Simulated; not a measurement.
# IrRu2: a closer look at a trial structure

This session takes a relaxed cell of IrRu2 and sets out to see whether it has a gap, which orbitals make up the states near it and how charge is shared and repeat the electronic structure at other levels of theory.

Program: an electronic-structure code. Level of theory: DFT PBE, scalar-relativistic, plane waves, PAW, unless a step names another level. These are calculated values, not measurements.

### 1 The starting structure

The structure is tetragonal, space group I4/mmm (No. 139). The conventional cell has a = 2.706 Å, b = 2.706 Å, c = 11.492 Å, α = 90.00°, β = 90.00°, γ = 90.00°. Ru (site symmetry 4mm) is surrounded by 8 Ru at 2.68 to 2.71 Å and 4 Ir at 2.72 Å. Ir (site symmetry 4/mmm) is surrounded by 4 Ir at 2.71 Å and 8 Ru at 2.72 Å.

Coordinates:

```xyz
3
Lattice="-1.3531 1.3531 5.7459 1.3531 -1.3531 5.7459 1.3531 1.3531 -5.7459" Properties=species:S:1:pos:R:3 pbc="T T T"
Ru    0.0000    0.0000    3.8080
Ru    0.0000    0.0000    7.6838
Ir    0.0000    0.0000    0.0000
```

It is the end of an earlier relaxation with the same method, from a generated guess; it is a trial structure. At a tolerance of 0.05 Å it has space group I4/mmm (No. 139); it has 14.03 Å³/atom, an uncorrected energy of +0.01 eV/atom over the elements.

### 2 Electronic structure at the relaxed geometry

File input.yaml:

```yaml
crystal:
  lattice:
    - [-1.3531297206, 1.3531297206, 5.7458818698]
    - [1.3531297206, -1.3531297206, 5.7458818698]
    - [1.3531297206, 1.3531297206, -5.7458818698]
  atoms:
    - { symbol: Ru, position: [0.3313656367, 0.3313656367, 0.0] }
    - { symbol: Ru, position: [0.6686343633, 0.6686343633, 0.0] }
    - { symbol: Ir, position: [0.0, 0.0, 0.0] }
basis:
  ecutwfc: 420
kpoints:
  mp_grid: { grid: [24, 24, 24] }
  band_path:
    path:
      - [[0.0, 0.0, 0.0], [0.0, 0.0, 0.5], [0.25, 0.25, 0.25], [0.0, 0.5, 0.0], [0.0, 0.0, 0.0], [0.5, 0.5, -0.5], [0.26386454, 0.73613546, -0.26386454]]
      - [[-0.26386454, 0.26386454, 0.26386454], [0.0, 0.0, 0.0]]
      - [[0.0, 0.0, 0.5], [-0.02772908, 0.02772908, 0.5]]
      - [[0.5, 0.5, -0.02772908], [0.5, 0.5, -0.5]]
    npoints: 14
hamiltonian:
  xc: pbe
scf:
  occupations: { method: gaussian, width: 0.1 }
  n_extra_bands: 7
output:
  forces: true
  stress: true
  eigenvalues: true
  populations: true
  dos: { projected: true, de: 0.02, nscf_kmesh: { grid: [29, 29, 29] } }
  bader: true
  write_density: true
  write_potential: true
  elf: true
  volumetric_format: npy
```

Run with:

```
dft run input.yaml --threads 1 --pin off --max-ram 2560MiB --backend cpu --events-out ev --progress --plain --runs-dir out
```

Standard output:

```text
Warning: RAYON_NUM_THREADS=1 ignored (pool sized by the plan → 1); use --threads N
basis.fft_grid_basis auto: the FFT boxes are laid along the combinations [[1, -1, 0], [0, 1, 0], [1, 0, 1]] of the cell's own vectors, 3.827, 6.056 and 2.706 Å long. The dense box has 27×45×20 points. Along the cell's own vectors, as sized, it would have 45×45×45, 3.75 times as many. Of the 16 symmetry operations that the crystal satisfies within crystal.symmetry.tolerance (time reversal apart; of a slab, those that keep its plane) the dense box along the cell's own vectors carries 16, and the one as laid loses 14 of those. basis.fft_grid_basis: typed keeps the cell's own vectors: state it where this run's energies or levels are differenced outside the engine with another run's, or held beside a run that keeps those vectors. Those combinations have planes normal to reciprocal vector 3, as the cell's own vectors have. Each planar average written beside output.write_density, output.write_potential has a row for each plane of the box: 20. The volumetric files lie along those combinations, not along the cell's own vectors: a cube or XSF file states them, and fields.json those of NumPy files.
scf.n_extra_bands = 7 over 25 filled bands (N_el = 49.0): the run solves 32 bands
Engine: dft, x86_64-unknown-linux-gnu
Pseudopotentials: kind: paw
Pseudopotential: Ru, paw, valence charge 16, recommended cutoff 420 eV (normal), Ru.paw
Pseudopotential: Ir, paw, valence charge 17, recommended cutoff 420 eV (normal), Ir.paw
Functional definition: PBE
  parameter kappa = 0.804
  parameter beta = 0.06672455060314922
  exchange = pbe_x(kappa = kappa, mu = beta*pi^2/3)
  correlation = pbe_c(beta = beta)
Crystal: 3 atoms, lattice volume = 42.082 Å³
Basis set: ecut = 420 eV, 831 PW (Γ), FFT grids on a1−a2, a2, a1+a3, exchange–correlation on 54×90×40 points (8 copies of the dense FFT grid, shifted against one another)
Bands: 32, of which v1, the nominal top of the filled ones, is band 25 counted from 1 (24 counted from 0)
Symmetry: 16 space group operations
Space group: I4/mmm (ITA 139), of the structure as read, at distance tolerance 3.5e-5 Å
k-points: 1063 of 13824
Non-local potential: Ru, projectors of the file, l = 0: 3, l = 1: 2, l = 2: 2, l = 3: 1
Non-local potential: Ir, projectors of the file, l = 0: 3, l = 1: 2, l = 2: 2, l = 3: 1
PAW form: soft (Blöchl's): semilocal exchange-correlation on the pseudo side does not see the compensation charge
PAW one-centre angular grid: Ru, 590 points (default); XC on 64 Gauss nodes
PAW one-centre angular grid: Ir, 590 points (default); XC on 64 Gauss nodes
Initial density: superposition of atomic densities (neutral atoms: chi_scale 0, normalization atom), corrected by the library's trained network
Initial wavefunctions: pseudopotential atomic-orbital guess
Functional: x = pbe(κ = 0.804, μ = 0.2195149727645171), c = pbe(β = 0.06672455060314922)
SCF iter   1: F=—  HF=-23692.672457 eV  |F-HF|=—  |Δ(HF+E_count)|=         —  Δρ=1.17e-2  dr2=1.94e-1  ethr=1.77e-3  ⟨swp⟩=5.3  Hψ=118143  notcnv=0  defer=27
preconditioner: auto → Kerker (q_TF=auto, 2.798 Å⁻¹)  [metal: Δε(μ)=0.002 eV  Ē_g=8.007 eV  σ=0.100 eV  W_gap=0.01  n_scr=12 (ndim 8)  ℏωp=28.6 eV  f_vac=0.000  D(μ)=2.93/eV (n_scr^D=34)]
SCF iter   2: F=—  HF=-23692.667240 eV  |F-HF|=—  |Δ(HF+E_count)|=   5.22e-3  Δρ=6.42e-3  dr2=7.11e-2  ethr=3.97e-4  ⟨swp⟩=1.0  Hψ=42520  notcnv=0  defer=27
SCF iter   3: F=—  HF=-23692.662675 eV  |F-HF|=—  |Δ(HF+E_count)|=   4.57e-3  Δρ=1.05e-3  dr2=1.96e-3  ethr=1.45e-4  ⟨swp⟩=1.0  Hψ=31860  notcnv=0  defer=27
SCF iter   4: F=—  HF=-23692.662410 eV  |F-HF|=—  |Δ(HF+E_count)|=   2.64e-4  Δρ=2.69e-4  dr2=4.63e-5  ethr=3.99e-6  ⟨swp⟩=2.4  Hψ=48357  notcnv=0  defer=27
SCF iter   5: F=—  HF=-23692.662408 eV  |F-HF|=—  |Δ(HF+E_count)|=   2.39e-6  Δρ=8.78e-5  dr2=2.71e-6  ethr=9.45e-8  ⟨swp⟩=1.8  Hψ=45672  notcnv=0  defer=27
SCF iter   6: F=—  HF=-23692.662408 eV  |F-HF|=—  |Δ(HF+E_count)|=   3.68e-7  Δρ=1.88e-5  dr2=1.59e-7  ethr=5.53e-9  ⟨swp⟩=2.0  Hψ=43949  notcnv=0  defer=27
SCF iter   7: F=-23692.662408 eV  HF=-23692.662408 eV  |F-HF|=3.90e-9  |Δ(HF+E_count)|=   1.14e-8  Δρ=5.79e-6  dr2=1.09e-8  ethr=2.04e-10  ⟨swp⟩=11.1  Hψ=209863  notcnv=0
SCF 1 converged in 7 iterations: F = -23692.662408 eV  dr2 = 1.09e-8
NSCF: frozen V_eff on 130 k-points
NSCF: frozen V_eff on 1800 k-points
SCF converged after 7 iterations
Free energy (F): -23692.662408 eV
Harris-Foulkes:  -23692.662408 eV  (|F-HF|=3.90e-9)
Internal energy: -23692.648007 eV  (E = F + TS)
E sigma→0 (E₀):  -23692.655207 eV
Entropy (-TS):   -0.014401 eV (-4.800 meV/atom)
Fermi energy:    23.643309 eV
--- Per-component energies (eV) ---
  E_band       = -213.300015
  E_kinetic    = 1649.342350
  E_local      = -3638.699705  (includes V_loc(G=0)·N_el)
  E_nonlocal   = 758.788729
  E_hartree    = 1235.106297
  E_xc         = -648.678732
  E_vxc        = -778.045674  (∫ρ·V_xc dr)
  E_paw        = -16144.676026  (= ΣΔE_a)
  E_vpaw       = -674.897689  (= ΣTr[D̂ρ^β])
  E_aug_tail   = -0.000296  (compensation charges beyond the density's cutoff)
  E_ewald      = -6903.830625
  E_smearing   = -0.014401  (= −TS)
  E_closure    = -0.000000  (closes the sum)
  Σ components = -23692.662408   (vs F -23692.662408, Δ=0.00e0)
--- Forces (eV/Å), atoms counted from 1 ---
  atom   1  Ru    -0.00000000    -0.00000000    -0.00187034
  atom   2  Ru     0.00000000    -0.00000000     0.00187034
  atom   3  Ir     0.00000000    -0.00000000    -0.00000000
  max |Σ_I F_I| component: 4.34e-19 eV/Å
--- Stress (GPa, compression-positive) ---
        0.023643       0.000000       0.000000
        0.000000       0.023643      -0.000000
       -0.000000      -0.000000       0.034773
  P = ⅓ Tr σ = 0.0274 GPa (0.274 kbar)
--- Band table (eV; the first three rows and the last of 1063) ---
  k-point 0: bands = ["-68.8542", "-49.3916", "-49.2709", "-25.7434", "-25.5159", "-25.5159", "-19.5875", "-19.1407", "-19.1407", "-19.0776", "-18.9374", "-18.9374", "14.5329", "17.3325", "17.7095", "17.9998", "18.4413", "20.7374", "20.7374", "20.8384", "22.8422", "23.0168", "23.2018", "23.4253", "23.7317", "23.7317", "24.0377", "24.0377", "24.4218", "24.7073", "38.1505", "39.2176"]
  k-point 1: bands = ["-68.8534", "-49.3888", "-49.2701", "-25.7418", "-25.5231", "-25.5226", "-19.5835", "-19.1625", "-19.1498", "-19.0624", "-18.9483", "-18.9442", "14.6334", "17.4154", "17.7689", "18.0763", "18.4946", "20.6613", "20.7861", "20.8914", "22.4313", "22.4858", "23.1199", "23.3068", "23.7293", "24.0359", "24.0598", "24.0980", "24.8601", "24.9087", "38.3181", "38.7764"]
  k-point 2: bands = ["-68.8511", "-49.3805", "-49.2678", "-25.7374", "-25.5443", "-25.5422", "-19.5721", "-19.2034", "-19.1761", "-19.0401", "-18.9798", "-18.9643", "14.9291", "17.6578", "17.9453", "18.2993", "18.6523", "20.4450", "20.9116", "21.0495", "21.6503", "21.7604", "22.8664", "23.3499", "23.7234", "23.8708", "24.0316", "24.0697", "25.6852", "25.7050", "37.8497", "38.8054"]
  k-point 1062: bands = ["-68.8542", "-49.3919", "-49.2707", "-25.7437", "-25.5159", "-25.5159", "-19.5655", "-19.1382", "-19.1382", "-19.1008", "-18.9399", "-18.9399", "15.2649", "17.0552", "17.0956", "17.3426", "19.4294", "20.1383", "21.4225", "21.4225", "21.7905", "21.7905", "21.7964", "22.4594", "23.5192", "23.7312", "25.0912", "25.6343", "25.6343", "26.6595", "36.2050", "36.3375"]
--- Löwdin populations: 3 sites ---
  site symbol       q [e]
     0     Ru     15.9582
     1     Ru     15.9582
     2     Ir     16.7058
  spilling = 0.007711 (of n_electrons = 49.000000)
--- Bader charges: 3 sites ---
  site symbol  charge [e]  shift [e]
     0     Ru      0.1285     0.0001
     1     Ru      0.1285     0.0001
     2     Ir     -0.2570     0.0002
  estimated error of the sums over rays = 3.6e-4 e
```

Wall time 5.1 min (1 thread of AMD EPYC (Zen 3), shared host); peak memory 1.7 GiB.

Per atom:

| atom | Löwdin electrons | Bader charge (e) | Bader volume (Å³) |
| --- | --- | --- | --- |
| Ru1 | 15.96 | +0.13 | 13.4 |
| Ru2 | 15.96 | +0.13 | 13.4 |
| Ir3 | 16.71 | -0.26 | 15.3 |

The Löwdin counts miss 0.38 of the 49 electrons, which the atomic orbitals do not span, so they are no charges.

From bands.tsv, the levels nearest the Fermi level at the path's corners, in eV from the Fermi level:

| point | band 21 | band 22 | band 23 | band 24 | band 25 | band 26 | band 27 | band 28 |
| --- | --- | --- | --- | --- | --- | --- | --- | --- |
| Γ | -0.80 | -0.63 | -0.44 | -0.22 | 0.09 | 0.09 | 0.39 | 0.39 |
| X | -0.37 | 0.03 | 1.44 | 1.92 | 1.98 | 2.03 | 2.03 | 2.98 |
| P | 0.05 | 0.05 | 0.90 | 1.02 | 1.92 | 2.03 | 2.03 | 5.07 |
| N | -2.50 | -2.34 | -2.00 | -0.03 | 0.38 | 0.47 | 1.47 | 1.48 |
| Γ | -0.80 | -0.63 | -0.44 | -0.22 | 0.09 | 0.09 | 0.39 | 0.39 |
| M | -1.85 | -1.85 | -1.85 | -1.18 | -0.12 | 0.09 | 1.45 | 1.99 |
| S | -2.76 | -1.48 | -1.03 | -0.82 | -0.39 | 1.00 | 1.02 | 2.04 |
| S0 | -2.76 | -1.48 | -1.03 | -0.82 | -0.39 | 1.00 | 1.02 | 2.04 |
| Γ | -0.80 | -0.63 | -0.44 | -0.22 | 0.09 | 0.09 | 0.39 | 0.39 |
| X | -0.37 | 0.03 | 1.44 | 1.92 | 1.98 | 2.03 | 2.03 | 2.98 |
| R | -0.34 | 0.05 | 1.38 | 1.51 | 1.90 | 1.95 | 2.00 | 3.46 |
| G | -0.34 | 0.05 | 1.38 | 1.51 | 1.90 | 1.95 | 2.00 | 3.46 |
| M | -1.85 | -1.85 | -1.85 | -1.18 | -0.12 | 0.09 | 1.45 | 1.99 |

Counts of states by energy window (eV from the Fermi level), total and by projection:

```csv
from,to,total,Ru 5s,Ru 4d,Ir 5d
-8,-7,0.35,0.11,0.03,0.03
-7,-6,1.62,0.23,0.59,0.52
-6,-5,4.14,0.43,1.87,1.67
-5,-4,3.37,0.13,2.03,1.12
-4,-3,3.65,0.14,2.29,1.09
-3,-2,4.83,0.19,2.99,1.45
-2,-1,3.40,0.12,2.18,0.93
-1,0,3.47,0.09,2.28,0.96
0,1,2.97,0.08,2.06,0.75
1,2,3.79,0.10,2.64,0.96
2,3,0.78,0.15,0.33,0.12
3,4,0.76,0.19,0.20,0.09
4,5,0.75,0.19,0.13,0.07
5,6,0.70,0.17,0.07,0.04
```

A further 24 or so states lie below the table's range.

Axes a, b and c in the maps are those of this run's conventional cell (a, b, c = 2.706, 2.706, 11.492 Å).

Density in a lattice plane of the grid's cell (edges 2.71 and 11.49 Å, at 0.000 of the third edge), which holds Ru and Ir.

Ten even steps from ' ' (0.18 e/Å³) to '@' (9.80 e/Å³):
```
++::      ::
            
            
            
            
%%++      ++
@@**      **
..          
            
            
            
..          
@@**      **
%%++      ++
            
            
            
            
++::      ::
@@##..  ..##
```
Columns run along the first of these edges and rows up along the second, over one cell in 6 and 20 even steps from the bottom left corner. Atoms in the plane (fractional): Ru at (0.00, 0.33), Ru at (0.00, 0.67), Ir at (0.00, 0.00).

ELF in the same plane.

Ten even steps from '0' (0.17) to '9' (0.68):
```
971317
122222
012221
112221
312321
892229
393239
630203
013331
013331
013331
630203
393239
892229
312321
112221
012221
122222
971317
293339
```
Columns run along the first of these edges and rows up along the second, over one cell in 6 and 20 even steps from the bottom left corner. Atoms in the plane (fractional): Ru at (0.00, 0.33), Ru at (0.00, 0.67), Ir at (0.00, 0.00).

Both are smooth fields of the valence electrons: close to the nuclei they are not physical.

(Continued in part 2 of 2.)
